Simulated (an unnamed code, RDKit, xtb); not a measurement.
# CH8GeO2Si: which of the isomers drawn lies lowest?

A sample of isomers of CH8GeO2Si is drawn. Aim: find which of them has the lowest free energy at 298.15 K, then its properties. The sample is small against all isomers, and the most stable one of this formula need not be in it.

The funnel: GFN2-xTB relaxations, single points with a density functional, relaxations at r2SCAN-D4/def2-SVP, harmonic vibrations (at GFN2-xTB), and a last energy at a higher level. All values are calculated.

**1. Drawing up candidates**

Isomers were taken from a list of plausible structures; this is a sample, not all of them. That gives 4 candidates.

```csv
label,SMILES,spin
c033,CO[SiH2][GeH2][OH],singlet
c777,C[O][GeH2][SiH2]O,singlet
c884,CO[Si@@H](O)[GeH3],singlet
c956,C[O][Ge@@H]([OH])[SiH3],singlet
```

Candidates are built by distance geometry, with a force field where one applies, in up to four conformers (letters a to d).

**2. Search with GFN2-xTB**

All 14 starts are relaxed the same way. One of them, c956a (taken from a list of positional isomers, embedded by distance geometry and UFF), in full:

Contents of start.xyz:

```xyz
13
c956a
C     -0.889925    -1.796853    -1.272511
Ge    -0.295546     0.532690    -0.289724
O     -0.515469    -1.227843    -0.033683
O     -0.387124     1.371995     1.287604
Si     1.817528     0.857538    -1.207555
H     -1.027038    -2.883007    -1.119379
H     -0.072336    -1.649675    -2.030648
H     -1.851417    -1.380510    -1.678380
H     -1.329182     1.117687    -1.279517
H      0.294626     0.940917     1.815144
H      2.878280     0.350746    -0.232528
H      1.971090     0.158690    -2.485911
H      2.087459     2.264283    -1.376907
```

Launch:

```bash
xtb start.xyz --gfn 2 --opt
```

Log, shortened:

```text
* xtb version 6.7.1
[...]
          :  # basis functions                  40          :
[...]
          :  # electrons                        32          :
[...]
          :  Hamiltonian                  GFN2-xTB          :
[...]
          :  net charge                          0          :
          :  unpaired electrons                  0          :
[...]
   *** convergence criteria satisfied after 14 iterations ***
[...]
   *** GEOMETRY OPTIMIZATION CONVERGED AFTER 37 ITERATIONS ***
[...]
   *** convergence criteria satisfied after 3 iterations ***
[...]
         ::                     SUMMARY                     ::
         :::::::::::::::::::::::::::::::::::::::::::::::::::::
         :: total energy             -18.058448401011 Eh    ::
         :: gradient norm              0.000370204114 Eh/a0 ::
         :: HOMO-LUMO gap              4.567234182866 eV    ::
         ::.................................................::
         :: SCC energy               -18.176277810680 Eh    ::
         :: -> isotropic ES            0.057868962923 Eh    ::
         :: -> anisotropic ES         -0.002789386822 Eh    ::
         :: -> anisotropic XC          0.002100814674 Eh    ::
         :: -> dispersion             -0.007886757719 Eh    ::
         :: repulsion energy           0.117829409669 Eh    ::
         :: add. restraining           0.000000000000 Eh    ::
         :: total charge               0.000000000000 e     ::
         :::::::::::::::::::::::::::::::::::::::::::::::::::::
[...]
        16        2.0000           -0.3825631             -10.4101 (HOMO)
        17                         -0.2147204              -5.8428 (LUMO)
[...]
     #   Z          covCN         q      C6AA      α(0)
     1   6 C        3.659     0.056    19.906     6.402
     2  32 Ge       3.454     0.266   170.252    23.629
     3   8 O        1.627    -0.401    20.879     6.168
     4   8 O        1.586    -0.491    22.745     6.436
     5  14 Si       3.685     0.444    98.653    19.028
     6   1 H        0.924     0.042     2.427     2.436
     7   1 H        0.924     0.017     2.779     2.607
     8   1 H        0.924     0.023     2.684     2.562
     9   1 H        0.922    -0.053     4.159     3.189
    10   1 H        0.814     0.320     0.662     1.278
    11   1 H        0.918    -0.061     4.380     3.273
    12   1 H        0.917    -0.086     5.099     3.532
    13   1 H        0.919    -0.077     4.808     3.429
[...]
     #   Z sym  total        # sym  WBO       # sym  WBO       # sym  WBO
 ---------------------------------------------------------------------------
     1   6 C    3.959 --     3 O    0.998     8 H    0.986     7 H    0.986
                             6 H    0.980
     2  32 Ge   3.825 --     4 O    1.167     3 O    1.048     9 H    0.781
                             5 Si   0.664
     3   8 O    2.204 --     2 Ge   1.048     1 C    0.998
     4   8 O    2.166 --     2 Ge   1.167    10 H    0.869
     5  14 Si   3.527 --    13 H    0.889    12 H    0.886    11 H    0.878
                             2 Ge   0.664     9 H    0.118
     6   1 H    0.998 --     1 C    0.980
     7   1 H    1.000 --     1 C    0.986
     8   1 H    0.999 --     1 C    0.986
     9   1 H    0.997 --     2 Ge   0.781     5 Si   0.118
    10   1 H    0.898 --     4 O    0.869
[...]
molecular dipole:
                 x           y           z       tot (Debye)
 q only:        0.666       0.055      -0.778
   full:        0.239      -0.231      -0.678       1.918
molecular quadrupole (traceless):
[...]
          | TOTAL ENERGY              -18.058448401011 Eh   |
          | GRADIENT NORM               0.000370204114 Eh/α |
          | HOMO-LUMO GAP               4.567234182866 eV   |
           -------------------------------------------------
[...]
```

**3. The minima found**

14 of the 14 relaxations converged; 1 ended on a minimum already found. 13 distinct structures remain:

```csv
label,start,SMILES after,spin,energy (kcal/mol)
c884b,drawn,CO[Si@@H](O)[GeH3],singlet,0.0
c884c,drawn,CO[Si@@H](O)[GeH3],singlet,1.0
c884a,drawn,CO[Si@@H](O)[GeH3],singlet,1.1
c033d,drawn,CO[SiH2][GeH2][OH],singlet,8.5
c033b,drawn,CO[SiH2][GeH2][OH],singlet,11.7
c033c,drawn,CO[SiH2][GeH2][OH],singlet,11.8
c033a,drawn,CO[SiH2][GeH2][OH],singlet,11.9
c777d,drawn,C[O][GeH2][SiH2]O,singlet,15.3
c777c,drawn,C[O][GeH2][SiH2]O,singlet,15.8
c777b,drawn,C[O][GeH2][SiH2]O,singlet,16.8
c777a,drawn,C[O][GeH2][SiH2]O,singlet,17.0
c956a,drawn,C[O][Ge@@H]([OH])[SiH3],singlet,26.2
c956b,drawn,C[O][Ge@@H]([OH])[SiH3],singlet,27.7
```

**4. Second filter: single points**

A choice of the minima (the low ones first, few conformers of a pattern, up to a cap) and the lowest that fell apart get a single point at r2SCAN-D4/def2-SVP on the tight-binding geometry, and one at HF/STO-3G for comparison. The lowest singlets are also tried as triplets at the same geometry (label ending in t). Within 40 kcal/mol but not screened, among others: c884a, c033c, c033a, c777b, c777a. The first, c884b:

Contents of input.yaml:

```yaml
crystal:
  periodic: [false, false, false]
  atoms:
    - {symbol: C, position_ang: [-1.579255, 1.180557, 0.434516]}
    - {symbol: Ge, position_ang: [-0.587892, -2.474132, -1.857598]}
    - {symbol: O, position_ang: [-1.341709, 0.005713, -0.283008]}
    - {symbol: O, position_ang: [1.369642, -0.209456, -0.391996]}
    - {symbol: Si, position_ang: [-0.039759, -0.328449, -1.194594]}
    - {symbol: H, position_ang: [-1.861413, 1.987263, -0.244993]}
    - {symbol: H, position_ang: [-2.396308, 0.994570, 1.132196]}
    - {symbol: H, position_ang: [-0.689411, 1.487038, 0.988047]}
    - {symbol: H, position_ang: [0.206768, 0.665409, -2.232329]}
    - {symbol: H, position_ang: [1.631598, -0.836844, 0.277124]}
    - {symbol: H, position_ang: [0.333558, -2.999871, -2.918541]}
    - {symbol: H, position_ang: [-0.508209, -3.549658, -0.808978]}
    - {symbol: H, position_ang: [-1.942871, -2.671585, -2.455451]}
basis:
  gaussian: {orbitals: def2-SVP}
hamiltonian: {xc: {name: r2SCAN}, dispersion: d4}
scf: {lower_state_search: "off"}
output: {orbitals: {seedname: orbitals}}
```

Launch:

```bash
dft run input.yaml --threads 2 --pin off --max-ram 5220MiB --events-out events.jsonl --progress --plain --runs-dir runs
```

Log, shortened:

```text
Warning: RAYON_NUM_THREADS=2 ignored (pool sized by the plan → 2); use --threads N
Functional definition: r2SCAN
  name "r2SCAN"
[...]
1455 factors; their error is unknown
[...]
mean field -69641.74249217 eV, -2559.2868317186 hartree, gradient 6.7e-6 eV, S^2 0.000000; 0 other end points of the search recorded, 0 dependent functions left out
reference -69641.74250439 eV, -2559.2868321678 hartree; 38, 38 occupied and 94, 94 virtual orbitals, 1455 factors
Total energy: -69641.81254292 eV, -2559.2894060364 hartree
Checks for a lower state left out: stability, starts, cluster_reference, orbital_swaps, neighbouring_geometries, increment
```

Run time: 8.8 s. Hardware: 2 threads of Intel Xeon at 2.50GHz (Skylake/Cascade Lake), shared host; peak memory 0.18 GiB.

Relative energies in kcal/mol, each column from its lowest structure that stays in one piece:

```csv
label,SMILES,spin,GFN2-xTB,HF/STO-3G,r2SCAN-D4/def2-SVP
c884b,CO[Si@@H](O)[GeH3],singlet,0.0,0.0,0.0
c884c,CO[Si@@H](O)[GeH3],singlet,1.0,1.8,0.8
c777c,C[O][GeH2][SiH2]O,singlet,15.8,13.5,21.3
c777d,C[O][GeH2][SiH2]O,singlet,15.3,14.2,21.3
c033d,CO[SiH2][GeH2][OH],singlet,8.5,14.6,21.9
c033b,CO[SiH2][GeH2][OH],singlet,11.7,14.2,22.0
c956a,C[O][Ge@@H]([OH])[SiH3],singlet,26.2,10.8,25.7
c956b,C[O][Ge@@H]([OH])[SiH3],singlet,27.7,14.8,25.7
c777ct,C[O][GeH2][SiH2]O,triplet,–,–,129.6
c884bt,CO[Si@@H](O)[GeH3],triplet,–,–,138.2
```

Measured from c884b, GFN2-xTB misplaces c033d by 13 kcal/mol against r2SCAN-D4/def2-SVP, so minima dropped on its energies alone could hide the lowest isomer.

**5. Third filter: density-functional geometries**

3 candidates are relaxed at r2SCAN-D4/def2-SVP (chosen among the lowest in one piece, one conformer a pattern). The first, c884b:

input.yaml: that of step 4 with these lines changed.

```diff
@@ -18,4 +18,4 @@
   gaussian: {orbitals: def2-SVP}
-hamiltonian: {xc: {name: r2SCAN}, dispersion: d4}
-scf: {lower_state_search: "off"}
-output: {orbitals: {seedname: orbitals}}
+hamiltonian: {xc: r2scan, dispersion: d4}
+scf: {lower_state_search: off}
+relax: {f_tol: 0.006}
```

Launch:

```bash
dft run input.yaml --threads 2 --pin off --max-ram 5220MiB --events-out events.jsonl --progress --plain --runs-dir runs
```

Log, shortened:

```text
Warning: RAYON_NUM_THREADS=2 ignored (pool sized by the plan → 2); use --threads N
[...]
Functional definition: r2SCAN
  name "r2SCAN"
[...]
1455 factors; their error is unknown
[...]
mean field -69641.74249211 eV, -2559.2868317166 hartree, gradient 3.5e-6 eV, S^2 0.000000; 0 other end points of the search recorded, 0 dependent functions left out
[...]
reference -69641.74250433 eV, -2559.2868321657 hartree; 38, 38 occupied and 94, 94 virtual orbitals, 1455 factors
relax step   1: F+E_penalty+E_count = -69641.81253064 eV  Δ(F+E_penalty+E_count) = +0.000e0 eV  max|allowed force component| = 1.101e0 eV/Å  Δτ_max = 0.0000 Å  (17 SCF iters, accepted)
[...]
relax step   5: F+E_penalty+E_count = -69642.05398445 eV  Δ(F+E_penalty+E_count) = -4.844e-3 eV  max|allowed force component| = 1.930e-1 eV/Å  Δτ_max = 0.0666 Å  (19 SCF iters, accepted)
[...]
Atom 4 at    -0.101743    -0.359256    -1.175435 Å, force    -0.002057    -0.001952    -0.000927 eV/Å
Atom 5 at    -1.664796     2.031465    -0.279944 Å, force     0.000554    -0.001435     0.000750 eV/Å
Atom 6 at    -2.487932     1.189125     1.065693 Å, force    -0.000023    -0.000251    -0.000621 eV/Å
Atom 7 at    -0.727623     1.498135     1.150148 Å, force    -0.000112     0.000040    -0.000247 eV/Å
Atom 8 at    -0.044596     0.669575    -2.253214 Å, force     0.000115     0.000021    -0.000026 eV/Å
Atom 9 at     1.594916    -0.910545     0.223736 Å, force    -0.001624    -0.001239     0.000390 eV/Å
Atom 10 at     0.486333    -3.012934    -2.976967 Å, force    -0.000158    -0.000437    -0.000157 eV/Å
Atom 11 at    -0.449491    -3.546193    -0.744173 Å, force     0.000291     0.000045    -0.000522 eV/Å
Atom 12 at    -1.944748    -2.699349    -2.542699 Å, force     0.000423    -0.000206     0.000345 eV/Å
Dipole moment:     0.001393     0.088900     0.253645 e Å
Checks for a lower state left out: stability, starts, cluster_reference, orbital_swaps, neighbouring_geometries, increment
```

Wall time 3.3 min (2 threads of Intel Xeon at 2.50GHz (Skylake/Cascade Lake), shared host); peak memory 0.19 GiB.

Energy change by step (eV): 0.0000, -0.1952, -0.2290, -0.2366, -0.2415, -0.2458, -0.2469, -0.2476, -0.2482, -0.2484, -0.2486, -0.2487, -0.2488, -0.2489, -0.2489, -0.2490, -0.2490.

After the run. Bond lengths: C1–O3 1.414 Å, Ge2–Si5 2.371 Å, O3–Si5 1.665 Å, O4–Si5 1.669 Å, C1–H6 1.106 Å, C1–H7 1.101 Å, C1–H8 1.105 Å, Si5–H9 1.491 Å, O4–H10 0.965 Å, Ge2–H11 1.538 Å, Ge2–H12 1.540 Å, Ge2–H13 1.536 Å. Some angles: C1–O3–Si5 123.6°, Ge2–Si5–O3 104.0°, Ge2–Si5–O4 111.8°, O3–Si5–O4 112.6°, O3–C1–H6 111.7°, O3–C1–H7 108.6°, O3–C1–H8 111.6°, Ge2–Si5–H9 114.8°, O3–Si5–H9 110.4°, O4–Si5–H9 103.6°.

**6. After refinement**

```csv
label,spin,r2SCAN-D4/def2-SVP (kcal/mol),"r2SCAN-D4/def2-SVP, relaxed (kcal/mol)",time
c884b,singlet,0.0,0.0,3.3 min
c033d,singlet,21.9,21.7,60 s
c777c,singlet,21.3,22.0,1.9 min
```

c884b: Bond lengths: C1–O3 1.414 Å, Ge2–Si5 2.371 Å, O3–Si5 1.665 Å, O4–Si5 1.669 Å, C1–H6 1.106 Å, C1–H7 1.101 Å, C1–H8 1.105 Å, Si5–H9 1.491 Å, O4–H10 0.965 Å, Ge2–H11 1.538 Å, Ge2–H12 1.540 Å, Ge2–H13 1.536 Å. Some angles: C1–O3–Si5 123.6°, Ge2–Si5–O3 104.0°, Ge2–Si5–O4 111.8°, O3–Si5–O4 112.6°, O3–C1–H6 111.7°, O3–C1–H7 108.6°, O3–C1–H8 111.6°, Ge2–Si5–H9 114.8°, O3–Si5–H9 110.4°, O4–Si5–H9 103.6°.

c033d: Bond lengths: C1–O3 1.412 Å, Ge2–O4 1.797 Å, Ge2–Si5 2.371 Å, O3–Si5 1.672 Å, C1–H6 1.107 Å, C1–H7 1.101 Å, C1–H8 1.107 Å, Si5–H9 1.499 Å, Si5–H10 1.499 Å, Ge2–H11 1.545 Å, Ge2–H12 1.545 Å, O4–H13 0.966 Å. Some angles: C1–O3–Si5 123.0°, O4–Ge2–Si5 103.5°, Ge2–Si5–O3 104.7°, O3–C1–H6 111.8°, O3–C1–H7 108.6°, O3–C1–H8 111.8°, Ge2–O4–H13 111.9°, O4–Ge2–H11 109.7°, O4–Ge2–H12 109.7°, Si5–Ge2–H11 112.9°.

c777c: Bond lengths: C1–O3 1.406 Å, Ge2–O3 1.797 Å, Ge2–Si5 2.387 Å, O4–Si5 1.674 Å, C1–H6 1.109 Å, C1–H7 1.102 Å, C1–H8 1.110 Å, Ge2–H9 1.547 Å, Ge2–H10 1.534 Å, Si5–H11 1.500 Å, Si5–H12 1.499 Å, O4–H13 0.965 Å. Some angles: C1–O3–Ge2 118.6°, O3–Ge2–Si5 109.8°, Ge2–Si5–O4 104.6°, O3–C1–H6 112.7°, O3–C1–H7 108.4°, O3–C1–H8 112.8°, O3–Ge2–H9 108.1°, O3–Ge2–H10 103.6°, Si5–Ge2–H9 112.0°, Si5–Ge2–H10 112.8°.

[end of part 1 of 2]
